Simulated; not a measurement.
# BiS: relaxation of cell and atoms with PBEsol+D3(BJ)

The system is BiS.

```xyz
2
Lattice="4.0029 0.0000 0.0000 0.0000 4.0029 0.0000 0.0000 0.0000 4.0029" Properties=species:S:1:pos:R:3 pbc="T T T"
Bi    2.0015    2.0015    2.0015
S     0.0000    0.0000    0.0000
```

The cell was built by a generator and needn't be a form met in nature.

- Program: an electronic-structure code
- Task: relaxation of cell and atoms
- Functional: PBEsol
- Dispersion: D3(BJ)
- Potentials or basis: built-in PAW
- Cutoff: 420 eV (not typed: the program's choice for these potentials)
- k mesh: 7 × 7 × 7
- Occupations: fermi-dirac, width 0.05 eV
- Spin: no spin polarisation

* Relaxed volume: 21.22 Å³/atom
* Relaxed cell: a = 3.488 Å, b = 3.488 Å, c = 3.488 Å, α = 90.00°, β = 90.00°, γ = 90.00°
* Space group after relaxing (to 0.05 Å): Pm-3m (No. 221)
* Energy gained by relaxing: 719.3 meV/atom
* Ionic steps: 7
* Pressure after relaxing: 0.0 GPa
* Band gap on the k mesh: none (metal or under the smearing width)

The path:
```
step  energy change (eV)  largest force (eV/Å)  volume (Å³)
   1              0.0000                0.0000        64.14
   2             -0.7974                0.0000        55.01
   3             -1.3305                0.0000        46.97
   4             -1.3977                0.0000        39.97
   5             -1.4403                0.0000        42.53
   6             -1.4404                0.0000        42.44
   7             -1.4387                0.0000        42.44
```

Final structure:
```
CELL_PARAMETERS angstrom
3.48820 0.00000 0.00000
0.00000 3.48820 0.00000
0.00000 0.00000 3.48820
ATOMIC_POSITIONS crystal
Bi 0.50000 0.50000 0.50000
S 0.00000 0.00000 0.00000
```

Levels at points of the mesh, in eV from the Fermi level:
```
           k point  band 7  band 8  band 9  band 10  band 11  band 12  band 13  band 14
(0.00, 0.00, 0.00)   -9.17   -3.57   -3.57    -3.57     3.37     3.37     4.84     4.84
```

Wall time 2.4 s on 2 threads of AMD EPYC 9R45 96-Core Processor (Zen 5), on a shared host, peak memory 0.4 GiB.

Caveat: the volume moved by over 15 %; the plane-wave basis is chosen anew once the cell has moved, so the energies of steps on either side of that aren't comparable; spin-orbit coupling is left out, which moves the levels of the heavy elements; pairwise dispersion overbinds metals, which lowers pressure and volume; the PAW data sets come from PBE, with cores solved anew for the run's functional, which leaves a small shift of forces and pressure.
